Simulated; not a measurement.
**Os4C: a trial structure relaxed**

The task: take a trial cell of Os4C to zero force and stress.

Method: DFT PBE, scalar-relativistic, plane waves, PAW.

2 further runs of the same task are left out: 1 that didn't finish, 1 set aside as unsound or not needed.

### 1 The system as given

The structure is cubic, space group Im-3m (No. 229). Conventional cell: a = 5.178 Å, b = 5.178 Å, c = 5.178 Å, α = 90.00°, β = 90.00°, γ = 90.00°. Os (site symmetry -3m) is surrounded by 2 C at 2.24 Å. C (site symmetry m-3m) is surrounded by 8 Os at 2.24 Å.

Structure file:

```xyz
5
Lattice="-2.5890 2.5890 2.5890 2.5890 -2.5890 2.5890 2.5890 2.5890 -2.5890" Properties=species:S:1:pos:R:3 pbc="T T T"
Os    1.2945    1.2945    1.2945
Os   -1.2945    1.2945    1.2945
Os    1.2945    1.2945   -1.2945
Os    1.2945   -1.2945    1.2945
C     0.0000    0.0000    0.0000
```

Recipe of the guess: species swapped into a database cell of Hg4Pt (Im-3m, No. 229), with Os on the Hg sites and C on the Pt sites. Its size is a rough estimate.

### 2 A first look at the guess

input.yaml reads:

```yaml
crystal:
  lattice:
    - [-2.58904023, 2.58904023, 2.58904023]
    - [2.58904023, -2.58904023, 2.58904023]
    - [2.58904023, 2.58904023, -2.58904023]
  atoms:
    - { symbol: Os, position: [0.5, 0.5, 0.5] }
    - { symbol: Os, position: [0.5, 0.0, 0.0] }
    - { symbol: Os, position: [0.0, 0.0, 0.5] }
    - { symbol: Os, position: [0.0, 0.5, 0.0] }
    - { symbol: C, position: [0.0, 0.0, 0.0] }
basis:
  ecutwfc: 420
kpoints:
  mp_grid: { grid: [6, 6, 6] }
hamiltonian:
  xc: pbe
scf:
  occupations: { method: gaussian, width: 0.1 }
  lower_state_search: "off"
output:
  forces: true
  stress: true
  eigenvalues: true
```

Run with:

```bash
dft run input.yaml --threads 1 --pin off --max-ram 2048MiB --backend cpu --events-out ev --progress --plain --runs-dir out
```

The log of the run, cut to the lines that bear on the results:

```text
Warning: RAYON_NUM_THREADS=1 ignored (pool sized by the plan → 1); use --threads N
[...]
Pseudopotentials: kind: paw
Pseudopotential: Os, paw, valence charge 16, recommended cutoff 420 eV (normal), Os.paw
Pseudopotential: C, paw, valence charge 4, recommended cutoff 420 eV (normal), C.paw
Functional definition: PBE
[...]
Crystal: 5 atoms, lattice volume = 69.419 Å³
Basis set: ecut = 420 eV, 1409 PW (Γ), exchange–correlation on 60×60×60 points (8 copies of the dense FFT grid, shifted against one another)
Bands: 41, of which v1, the nominal top of the filled ones, is band 34 counted from 1 (33 counted from 0)
Symmetry: 48 space group operations
Space group: Im-3m (ITA 229), of the structure as read, at distance tolerance 4.1e-5 Å
[...]
SCF converged after 6 iterations
Free energy (F): -45782.220468 eV
[...]
E sigma→0 (E₀):  -45782.200754 eV
Entropy (-TS):   -0.039428 eV (-7.886 meV/atom)
Fermi energy:    21.590319 eV
[...]
--- Forces (eV/Å), atoms counted from 1 ---
  atom   1  Os     0.00000000    -0.00000000     0.00000000
  atom   2  Os     0.00000000    -0.00000000    -0.00000000
  atom   3  Os     0.00000000    -0.00000000    -0.00000000
  atom   4  Os     0.00000000    -0.00000000     0.00000000
  atom   5  C     -0.00000000     0.00000000     0.00000000
[...]
--- Stress (GPa, compression-positive) ---
        4.689561       0.000000       0.000000
        0.000000       4.689561       0.000000
        0.000000       0.000000       4.689561
  P = ⅓ Tr σ = 4.6896 GPa (46.896 kbar)
--- Band table (eV; the first three rows and the last of 16) ---
[...]
```

Wall time 2.7 s (1 thread of AMD EPYC 7B13 (Zen 3), shared host); peak memory 0.39 GiB.

From the probe: pressure 4.7 GPa, largest force 0.00 eV/Å, gap on this mesh none (metal). A cheap, loose relaxation comes first.

### 3 Coarse relaxation

input.yaml: that of step 2 with these lines changed.

```diff
@@ -24 +24,6 @@
   eigenvalues: true
+relax:
+  adjacent_minimum: "off"
+  f_tol: 0.04
+  max_steps: 70
+  cell: { stress_tol: 0.4 }
```

Run with:

```bash
dft run input.yaml --threads 1 --pin off --max-ram 2048MiB --backend cpu --events-out ev --progress --plain --runs-dir out
```

The log of the run:

```text
Warning: RAYON_NUM_THREADS=1 ignored (pool sized by the plan → 1); use --threads N
Engine: dft, x86_64-unknown-linux-gnu
Pseudopotentials: kind: paw
Pseudopotential: Os, paw, valence charge 16, recommended cutoff 420 eV (normal), Os.paw
Pseudopotential: C, paw, valence charge 4, recommended cutoff 420 eV (normal), C.paw
Functional definition: PBE
  parameter kappa = 0.804
  parameter beta = 0.06672455060314922
  exchange = pbe_x(kappa = kappa, mu = beta*pi^2/3)
  correlation = pbe_c(beta = beta)
Crystal: 5 atoms, lattice volume = 69.419 Å³
Basis set: ecut = 420 eV, 1409 PW (Γ), exchange–correlation on 60×60×60 points (8 copies of the dense FFT grid, shifted against one another)
Bands: 41, of which v1, the nominal top of the filled ones, is band 34 counted from 1 (33 counted from 0)
Symmetry: 48 space group operations
Space group: Im-3m (ITA 229), of the structure as read, at distance tolerance 4.1e-5 Å
k-points: 16 of 216
Non-local potential: Os, projectors of the file, l = 0: 3, l = 1: 2, l = 2: 2, l = 3: 1
Non-local potential: C, projectors of the file, l = 0: 2, l = 1: 2, l = 2: 1
PAW form: soft (Blöchl's): semilocal exchange-correlation on the pseudo side does not see the compensation charge
PAW one-centre angular grid: Os, 590 points (default); XC on 64 Gauss nodes
PAW one-centre angular grid: C, 110 points (default); XC on 64 Gauss nodes
Initial density: superposition of atomic densities (neutral atoms: chi_scale 0, normalization atom), corrected by the library's trained network
Initial wavefunctions: pseudopotential atomic-orbital guess
Functional: x = pbe(κ = 0.804, μ = 0.2195149727645171), c = pbe(β = 0.06672455060314922)
SCF iter   1: F=—  HF=-45782.222284 eV  |F-HF|=—  |Δ(HF+E_count)|=         —  Δρ=7.44e-3  dr2=2.74e-2  ethr=1.77e-3  ⟨swp⟩=5.0  Hψ=2230  notcnv=0
preconditioner: auto → Kerker (q_TF=auto, 2.719 Å⁻¹)  [metal: Δε(μ)=0.048 eV  Ē_g=6.036 eV  σ=0.100 eV  W_gap=0.26  n_scr=18 (ndim 8)  ℏωp=26.7 eV  f_vac=0.000  D(μ)=7.90/eV (n_scr^D=86)]
SCF iter   2: F=—  HF=-45782.220379 eV  |F-HF|=—  |Δ(HF+E_count)|=   1.90e-3  Δρ=3.80e-3  dr2=7.22e-3  ethr=4.02e-5  ⟨swp⟩=2.0  Hψ=893  notcnv=0
SCF iter   3: F=—  HF=-45782.220406 eV  |F-HF|=—  |Δ(HF+E_count)|=   2.77e-5  Δρ=6.02e-4  dr2=2.01e-4  ethr=1.06e-5  ⟨swp⟩=2.0  Hψ=891  notcnv=0
SCF iter   4: F=—  HF=-45782.220454 eV  |F-HF|=—  |Δ(HF+E_count)|=   4.73e-5  Δρ=1.28e-4  dr2=1.02e-5  ethr=2.95e-7  ⟨swp⟩=2.1  Hψ=785  notcnv=0
SCF iter   5: F=—  HF=-45782.220468 eV  |F-HF|=—  |Δ(HF+E_count)|=   1.44e-5  Δρ=3.14e-5  dr2=5.99e-7  ethr=1.50e-8  ⟨swp⟩=2.1  Hψ=881  notcnv=0
SCF iter   6: F=-45782.220468 eV  HF=-45782.220468 eV  |F-HF|=2.70e-8  |Δ(HF+E_count)|=   1.21e-7  Δρ=6.31e-6  dr2=4.90e-8  ethr=1.47e-10  ⟨swp⟩=7.2  Hψ=2374  notcnv=0
SCF 1 converged in 6 iterations: F = -45782.220468 eV  dr2 = 4.90e-8
relax step   1: F+E_penalty+E_count = -45782.22046824 eV  Δ(F+E_penalty+E_count) = +0.000e0 eV  max|allowed force component| = 1.520e-29 eV/Å  Δτ_max = 0.0000 Å  P = +4.690 GPa  Ω = 69.419 Å³  (6 SCF iters, dr2 threshold 1.00e-7 eV, accepted)
Crystal: 5 atoms, lattice volume = 71.376 Å³
Basis set: ecut = 420 eV, 1433 PW (Γ), exchange–correlation on 60×60×60 points (8 copies of the dense FFT grid, shifted against one another)
Initial density: handed on by an earlier stage of this run
Initial wavefunctions: those handed on with the density
iter 1 solved again at ethr=1.38e-5 eV; its pass at ethr=3.10e-3 eV (dr2=9.39e-3 eV) is discarded
SCF iter   1: F=—  HF=-45782.224442 eV  |F-HF|=—  |Δ(HF+E_count)|=         —  Δρ=3.00e-3  dr2=9.59e-3  ethr=1.38e-5  ⟨swp⟩=1.2  Hψ=2670  notcnv=0
preconditioner: auto → Kerker (q_TF=auto, 2.706 Å⁻¹)  [metal: Δε(μ)=0.051 eV  Ē_g=5.822 eV  σ=0.100 eV  W_gap=0.28  n_scr=18 (ndim 8)  ℏωp=26.4 eV  f_vac=0.000  D(μ)=8.01/eV (n_scr^D=134)]
SCF iter   2: F=—  HF=-45782.222957 eV  |F-HF|=—  |Δ(HF+E_count)|=   1.49e-3  Δρ=1.45e-3  dr2=2.53e-3  ethr=1.38e-5  ⟨swp⟩=2.0  Hψ=733  notcnv=0
SCF iter   3: F=—  HF=-45782.222425 eV  |F-HF|=—  |Δ(HF+E_count)|=   5.32e-4  Δρ=2.32e-4  dr2=5.44e-5  ethr=3.72e-6  ⟨swp⟩=2.0  Hψ=882  notcnv=0
SCF iter   4: F=—  HF=-45782.222418 eV  |F-HF|=—  |Δ(HF+E_count)|=   6.66e-6  Δρ=5.33e-5  dr2=2.73e-6  ethr=8.00e-8  ⟨swp⟩=2.0  Hψ=868  notcnv=0
iter 5 did not close the SCF: its close was put off for the readings that it lacked (scf_convergence_deferred on its scf_iter line)
SCF iter   5: F=-45782.222418 eV  HF=-45782.222418 eV  |F-HF|=2.73e-8  |Δ(HF+E_count)|=   7.16e-8  Δρ=1.42e-5  dr2=1.02e-7  ethr=4.01e-9  ⟨swp⟩=2.0  Hψ=884  notcnv=0
SCF iter   6: F=-45782.222418 eV  HF=-45782.222418 eV  |F-HF|=1.25e-9  |Δ(HF+E_count)|=   3.46e-8  Δρ=2.46e-6  dr2=4.68e-9  ethr=1.50e-10  ⟨swp⟩=2.1  Hψ=2024  notcnv=0
SCF 2 converged in 6 iterations: F = -45782.222418 eV  dr2 = 4.68e-9
relax step   2: F+E_penalty+E_count = -45782.22241834 eV  Δ(F+E_penalty+E_count) = -1.950e-3 eV  max|allowed force component| = 1.233e-29 eV/Å  Δτ_max = 0.0000 Å  P = -3.851 GPa  Ω = 71.376 Å³  energy of the carried Pulay correction = -1.812e-3 eV  (6 SCF iters, dr2 threshold 5.00e-7 eV, accepted)
Crystal: 5 atoms, lattice volume = 70.480 Å³
iter 1 solved again at ethr=2.73e-6 eV; its pass at ethr=3.10e-3 eV (dr2=1.85e-3 eV) is discarded
SCF iter   1: F=—  HF=-45782.234805 eV  |F-HF|=—  |Δ(HF+E_count)|=         —  Δρ=1.33e-3  dr2=1.84e-3  ethr=2.73e-6  ⟨swp⟩=1.1  Hψ=2689  notcnv=0
preconditioner: auto → Kerker (q_TF=auto, 2.712 Å⁻¹)  [metal: Δε(μ)=0.037 eV  Ē_g=5.918 eV  σ=0.100 eV  W_gap=0.20  n_scr=18 (ndim 8)  ℏωp=26.5 eV  f_vac=0.000  D(μ)=7.99/eV (n_scr^D=134)]
SCF iter   2: F=—  HF=-45782.234521 eV  |F-HF|=—  |Δ(HF+E_count)|=   2.84e-4  Δρ=6.44e-4  dr2=4.87e-4  ethr=2.71e-6  ⟨swp⟩=2.0  Hψ=733  notcnv=0
SCF iter   3: F=—  HF=-45782.234433 eV  |F-HF|=—  |Δ(HF+E_count)|=   8.79e-5  Δρ=1.02e-4  dr2=1.04e-5  ethr=7.17e-7  ⟨swp⟩=2.0  Hψ=883  notcnv=0
iter 4 did not close the SCF: its close was put off for the readings that it lacked (scf_convergence_deferred on its scf_iter line)
SCF iter   4: F=-45782.234432 eV  HF=-45782.234432 eV  |F-HF|=3.53e-8  |Δ(HF+E_count)|=   1.50e-6  Δρ=2.23e-5  dr2=4.38e-7  ethr=1.52e-8  ⟨swp⟩=2.0  Hψ=899  notcnv=0
iter 5 did not close the SCF: its close was put off for the readings that it lacked (scf_convergence_deferred on its scf_iter line)
SCF iter   5: F=-45782.234432 eV  HF=-45782.234432 eV  |F-HF|=4.39e-9  |Δ(HF+E_count)|=   2.68e-8  Δρ=5.70e-6  dr2=1.54e-8  ethr=6.44e-10  ⟨swp⟩=2.0  Hψ=891  notcnv=0
SCF iter   6: F=-45782.234432 eV  HF=-45782.234432 eV  |F-HF|=1.96e-10  |Δ(HF+E_count)|=   6.13e-9  Δρ=1.04e-6  dr2=7.78e-10  ethr=2.27e-11  ⟨swp⟩=1.9  Hψ=1688  notcnv=0
SCF 3 converged in 6 iterations: F = -45782.234432 eV  dr2 = 7.78e-10
relax step   3: F+E_penalty+E_count = -45782.23443159 eV  Δ(F+E_penalty+E_count) = -1.201e-2 eV  max|allowed force component| = 1.529e-29 eV/Å  Δτ_max = 0.0000 Å  P = -0.107 GPa  Ω = 70.480 Å³  energy of the carried Pulay correction = -9.888e-4 eV  (6 SCF iters, dr2 threshold 5.00e-7 eV, accepted)
Basis set: ecut = 420 eV, 1409 PW (Γ), exchange–correlation on 64×64×64 points (8 copies of the dense FFT grid, shifted against one another)
Initial wavefunctions: pseudopotential atomic-orbital guess (no wavefunctions were taken with the density)
iter 1 solved again at ethr=1.40e-7 eV; its pass at ethr=3.10e-3 eV (dr2=9.53e-5 eV) is discarded
SCF iter   1: F=—  HF=-45782.235302 eV  |F-HF|=—  |Δ(HF+E_count)|=         —  Δρ=2.43e-4  dr2=1.18e-6  ethr=1.40e-7  ⟨swp⟩=3.9  Hψ=3849  notcnv=0
preconditioner: auto → Kerker (q_TF=auto, 2.712 Å⁻¹)  [metal: Δε(μ)=0.040 eV  Ē_g=5.916 eV  σ=0.100 eV  W_gap=0.22  n_scr=18 (ndim 8)  ℏωp=26.5 eV  f_vac=0.000  D(μ)=7.97/eV (n_scr^D=134)]
SCF iter   2: F=—  HF=-45782.235380 eV  |F-HF|=—  |Δ(HF+E_count)|=   7.81e-5  Δρ=1.24e-4  dr2=2.97e-7  ethr=1.74e-9  ⟨swp⟩=1.9  Hψ=854  notcnv=0
iter 3 did not close the SCF: its close was put off for the readings that it lacked (scf_convergence_deferred on its scf_iter line)
SCF iter   3: F=-45782.235412 eV  HF=-45782.235412 eV  |F-HF|=5.26e-9  |Δ(HF+E_count)|=   3.24e-5  Δρ=2.16e-6  dr2=5.79e-10  ethr=4.37e-10  ⟨swp⟩=2.1  Hψ=722  notcnv=0
iter 4 did not close the SCF: its close was put off for the readings that it lacked (scf_convergence_deferred on its scf_iter line)
SCF iter   4: F=-45782.235412 eV  HF=-45782.235412 eV  |F-HF|=2.91e-11  |Δ(HF+E_count)|=   5.50e-9  Δρ=3.66e-7  dr2=3.79e-11  ethr=1.00e-12  ⟨swp⟩=2.0  Hψ=1175  notcnv=0
iter 5 did not close the SCF: its close was put off for the readings that it lacked (scf_convergence_deferred on its scf_iter line)
SCF iter   5: F=-45782.235412 eV  HF=-45782.235412 eV  |F-HF|=2.18e-11  |Δ(HF+E_count)|=  7.28e-12  Δρ=5.03e-8  dr2=1.40e-12  ethr=1.00e-12  ⟨swp⟩=1.0  Hψ=656  notcnv=0
iter 6 did not close the SCF: its close was put off for the readings that it lacked (scf_convergence_deferred on its scf_iter line)
SCF iter   6: F=-45782.235412 eV  HF=-45782.235412 eV  |F-HF|=1.46e-11  |Δ(HF+E_count)|=  3.64e-11  Δρ=1.75e-8  dr2=2.06e-13  ethr=1.00e-12  ⟨swp⟩=1.0  Hψ=656  notcnv=0
SCF iter   7: F=-45782.235412 eV  HF=-45782.235412 eV  |F-HF|=1.46e-11  |Δ(HF+E_count)|=  1.46e-11  Δρ=3.46e-9  dr2=5.28e-15  ethr=1.00e-12  ⟨swp⟩=1.0  Hψ=1376  notcnv=0
SCF 4 converged in 7 iterations: F = -45782.235412 eV  dr2 = 5.28e-15
relax step   4: F+E_penalty+E_count = -45782.23541243 eV  Δ(F+E_penalty+E_count) = -9.808e-4 eV  max|allowed force component| = 1.622e-29 eV/Å  Δτ_max = 0.0000 Å  P = -0.109 GPa  Ω = 70.480 Å³  stress off target by 1.09e-1 GPa  SCF on the basis re-selected at this cell (its energy is not comparable with the rows above)  (7 SCF iters)
basis re-selected at this cell: Δ(F+E_penalty+E_count) = -9.808e-4 eV, ΔP = -0.003 GPa vs the last step (what re-selecting the basis moved, of the pressure what is left beyond the Pulay correction that the steps carried, after the strain that the cell walked since its last selection, with what the two solves' SCF thresholds leave and, on support functions, any second-order correction that the steps lacked; it is no measure of the basis error at this ecutwfc). The dense FFT grid was sized anew with the basis: this SCF ran on 32×32×32 points, the steps before it on 30×30×30, so part of this shift can come from that change (see relax.cell in the input reference). This SCF's stress stands 1.09e-1 GPa from its target on what of the cell is left free (relax.cell.stress_tol is 4.00e-1 GPa) and its largest allowed force component is 1.62e-29 eV/Å (relax.f_tol is 4.00e-2 eV/Å): within both
SCF converged after 7 iterations
Free energy (F): -45782.235412 eV
Harris-Foulkes:  -45782.235412 eV  (|F-HF|=1.46e-11)
Internal energy: -45782.195554 eV  (E = F + TS)
E sigma→0 (E₀):  -45782.215483 eV
Entropy (-TS):   -0.039858 eV (-7.972 meV/atom)
Fermi energy:    21.184689 eV
--- Per-component energies (eV) ---
  E_band       = -494.393628
  E_kinetic    = 2339.387955
  E_local      = -4143.001664  (includes V_loc(G=0)·N_el)
  E_nonlocal   = 20.485894
  E_hartree    = 1662.766459
  E_xc         = -1111.489676
  E_vxc        = -1191.227526  (∫ρ·V_xc dr)
  E_paw        = -36146.973956  (= ΣΔE_a)
  E_vpaw       = -845.570969  (= ΣTr[D̂ρ^β])
  E_aug_tail   = -0.000237  (compensation charges beyond the density's cutoff)
  E_ewald      = -8403.370330
  E_smearing   = -0.039858  (= −TS)
  E_closure    = 0.000000  (closes the sum)
  Σ components = -45782.235412   (vs F -45782.235412, Δ=0.00e0)
--- Forces (eV/Å), atoms counted from 1 ---
  atom   1  Os     0.00000000     0.00000000     0.00000000
  atom   2  Os     0.00000000    -0.00000000     0.00000000
  atom   3  Os     0.00000000    -0.00000000    -0.00000000
  atom   4  Os     0.00000000    -0.00000000     0.00000000
  atom   5  C     -0.00000000     0.00000000     0.00000000
  max |Σ_I F_I| component: 6.91e-29 eV/Å
--- Stress (GPa, compression-positive) ---
       -0.109193       0.000000       0.000000
       -0.000000      -0.109193       0.000000
       -0.000000       0.000000      -0.109193
  P = ⅓ Tr σ = -0.1092 GPa (-1.092 kbar)
--- Band table (eV; the first three rows and the last of 16) ---
  k-point 0: bands = ["-65.1018", "-64.9895", "-64.9895", "-64.9895", "-25.0190", "-25.0190", "-25.0190", "-24.8124", "-24.8124", "-24.8124", "-24.1738", "-24.1398", "-24.1398", "-24.1398", "-23.9286", "-23.9286", "6.7469", "13.2689", "14.7336", "14.7336", "15.4350", "15.4350", "16.5434", "16.5434", "16.5434", "17.8507", "17.8507", "17.8507", "20.2650", "20.2650", "20.2650", "20.7890", "20.7890", "20.7890", "23.0594", "23.0594", "23.0594", "25.2375", "25.3482", "25.3482", "25.3482"]
  k-point 1: bands = ["-65.0942", "-64.9970", "-64.9896", "-64.9896", "-25.0021", "-24.9995", "-24.9593", "-24.7889", "-24.7862", "-24.7539", "-24.2203", "-24.1953", "-24.1902", "-24.1289", "-23.9885", "-23.9527", "7.0331", "13.5962", "14.8776", "14.9383", "15.6294", "15.7370", "15.8153", "16.0345", "16.8701", "17.4797", "17.8090", "17.8275", "20.0154", "20.4655", "20.5889", "20.6832", "20.7652", "21.2466", "22.5566", "22.8126", "22.8380", "23.5463", "23.5650", "24.7056", "25.0229"]
  k-point 2: bands = ["-65.0736", "-65.0174", "-64.9898", "-64.9897", "-24.9747", "-24.9698", "-24.7967", "-24.7038", "-24.6923", "-24.5937", "-24.3633", "-24.3377", "-24.3233", "-24.1516", "-24.0983", "-24.0030", "7.7281", "13.6326", "14.8857", "15.1180", "15.1939", "15.9295", "16.2576", "16.5968", "16.9264", "17.7765", "17.7841", "18.5173", "19.4072", "19.4699", "19.9839", "20.7797", "21.0297", "21.2277", "21.5150", "21.6433", "22.0999", "22.1125", "22.4134", "23.7138", "25.2558"]
  k-point 15: bands = ["-65.0451", "-65.0451", "-65.0451", "-64.9350", "-25.2151", "-24.9156", "-24.9156", "-24.8267", "-24.8267", "-24.8267", "-24.1433", "-24.1433", "-24.1433", "-23.9990", "-23.9990", "-23.9990", "9.8256", "12.4967", "12.4967", "12.4967", "15.8541", "15.8541", "15.8541", "16.1857", "16.1857", "16.1857", "19.1753", "19.1753", "19.1753", "19.9896", "19.9896", "20.2132", "20.2132", "20.2132", "23.0713", "23.5194", "23.5194", "25.5672", "25.5672", "26.1228", "26.1228"]
--- Relaxed structure (3 steps of the walk, 3 accepted, 1 SCFs on fresh bases) ---
  F+E_penalty+E_count = -45782.23541243 eV   max|allowed force component| = 1.622e-29 eV/Å   (the final SCF, on the basis selected at the relaxed cell)
  cell:  # Å, volume = 70.4799 Å³
    - [-2.6021669480927274, 2.6021669480927274, 2.6021669480927274]
    - [2.6021669480927274, -2.6021669480927274, 2.6021669480927274]
    - [2.6021669480927274, 2.6021669480927274, -2.6021669480927274]
  atoms:
    - { symbol: Os, position: [0.5, 0.5, 0.5] }
    - { symbol: Os, position: [0.5, 0.0, 0.0] }
    - { symbol: Os, position: [0.0, 0.0, 0.5] }
    - { symbol: Os, position: [0.0, 0.5, 0.0] }
    - { symbol: C, position: [-9.879629052292285e-37, 2.77985640980888e-36, 1.6175471095379982e-36] }
```

Wall time 7.3 s (1 thread of AMD EPYC 7B13 (Zen 3), shared host); peak memory 0.42 GiB.

Relaxation path:

```csv
step,energy from step 1 (eV/cell),largest force component (eV/Å),pressure (GPa),volume (Å³)
1,0.0000,0.0000,4.69,69.42
2,-0.0019,0.0000,-3.85,71.38
3,-0.0140,0.0000,-0.11,70.48
4,-0.0149,0.0000,-0.11,70.48
```

Step 1 is the start. Step 4 repeats the geometry before it on a plane-wave basis chosen anew for that cell, so its energy need not be comparable with the rows above.

Lengths and angles in the start's conventional setting:

|  | before | after | change |
| --- | --- | --- | --- |
| a (Å) | 5.178 | 5.204 | +0.5 % |
| b (Å) | 5.178 | 5.204 | +0.5 % |
| c (Å) | 5.178 | 5.204 | +0.5 % |
| volume (Å³/atom) | 13.88 | 14.10 | +1.5 % |
| shortest distance (Å) | 2.242 | 2.254 | +0.5 % |
| space group (0.01 Å) | Im-3m | Im-3m | same |

Forces and stress were held to the start's 48 operations: a distortion of lower symmetry was not tested.

### 4 Spin check on a coarse mesh

input.yaml reads:

```yaml
crystal:
  lattice:
    - [-2.6021669481, 2.6021669481, 2.6021669481]
    - [2.6021669481, -2.6021669481, 2.6021669481]
    - [2.6021669481, 2.6021669481, -2.6021669481]
  atoms:
    - { symbol: Os, position: [0.5, 0.5, 0.5], spin: 1.0 }
    - { symbol: Os, position: [0.5, 0.0, 0.0], spin: 1.0 }
    - { symbol: Os, position: [0.0, 0.0, 0.5], spin: 1.0 }
    - { symbol: Os, position: [0.0, 0.5, 0.0], spin: 1.0 }
    - { symbol: C, position: [0.0, 0.0, 0.0] }
basis:
  ecutwfc: 420
kpoints:
  mp_grid: { grid: [6, 6, 6] }
hamiltonian:
  xc: pbe
scf:
  occupations: { method: gaussian, width: 0.1 }
  lower_state_search: "off"
output:
  forces: true
  stress: true
  eigenvalues: true
  populations: true
magnetization:
  spin_polarized: true
```

Run with:

```bash
dft run input.yaml --threads 1 --pin off --max-ram 2048MiB --backend cpu --events-out ev --progress --plain --runs-dir out
```

The log of the run, cut to the lines that bear on the results:

```text
[...]
SCF converged after 16 iterations
Magnetization: -0.0000 μB (34.0000 up, 34.0000 down)
Absolute magnetization: 0.0000 μB (∫|ρ↑−ρ↓|, with the PAW one-centre terms)
Spin contamination: 0.0000 ħ² per cell (⟨S²⟩ above its minimum at these occupations)
[...]
        0.000000      -0.109194       0.000000
       -0.000000      -0.000000      -0.109194
  P = ⅓ Tr σ = -0.1092 GPa (-1.092 kbar)
--- Band table (eV; the first three rows and the last of 32) ---
[...]
--- Löwdin populations: 5 sites ---
  site symbol       q [e]    m [muB]
     0     Os     15.6737    -0.0000
     1     Os     15.6737    -0.0000
     2     Os     15.6737    -0.0000
     3     Os     15.6737    -0.0000
     4      C      4.8336    -0.0000
  spilling = 0.006936 (of n_electrons = 68.000000)
```

Run time: 7.1 s. Hardware: 1 thread of AMD EPYC 7B13 (Zen 3), shared host; peak memory 0.44 GiB.

Site by site:

| atom | Löwdin electrons |
| --- | --- |
| Os1 | 15.67 |
| Os2 | 15.67 |
| Os3 | 15.67 |
| Os4 | 15.67 |
| C5 | 4.83 |

The Löwdin counts miss 0.47 of the 68 electrons, which the atomic orbitals do not span, so they are no charges.

The same cell is solved with trial moments on Os. The largest site moment that stays is 0.00 μB and the cell's total 0.00 μB. The workflow keeps spin only above 0.25 μB on a site, so the next run goes without spin.

(Continued in part 2 of 2.)
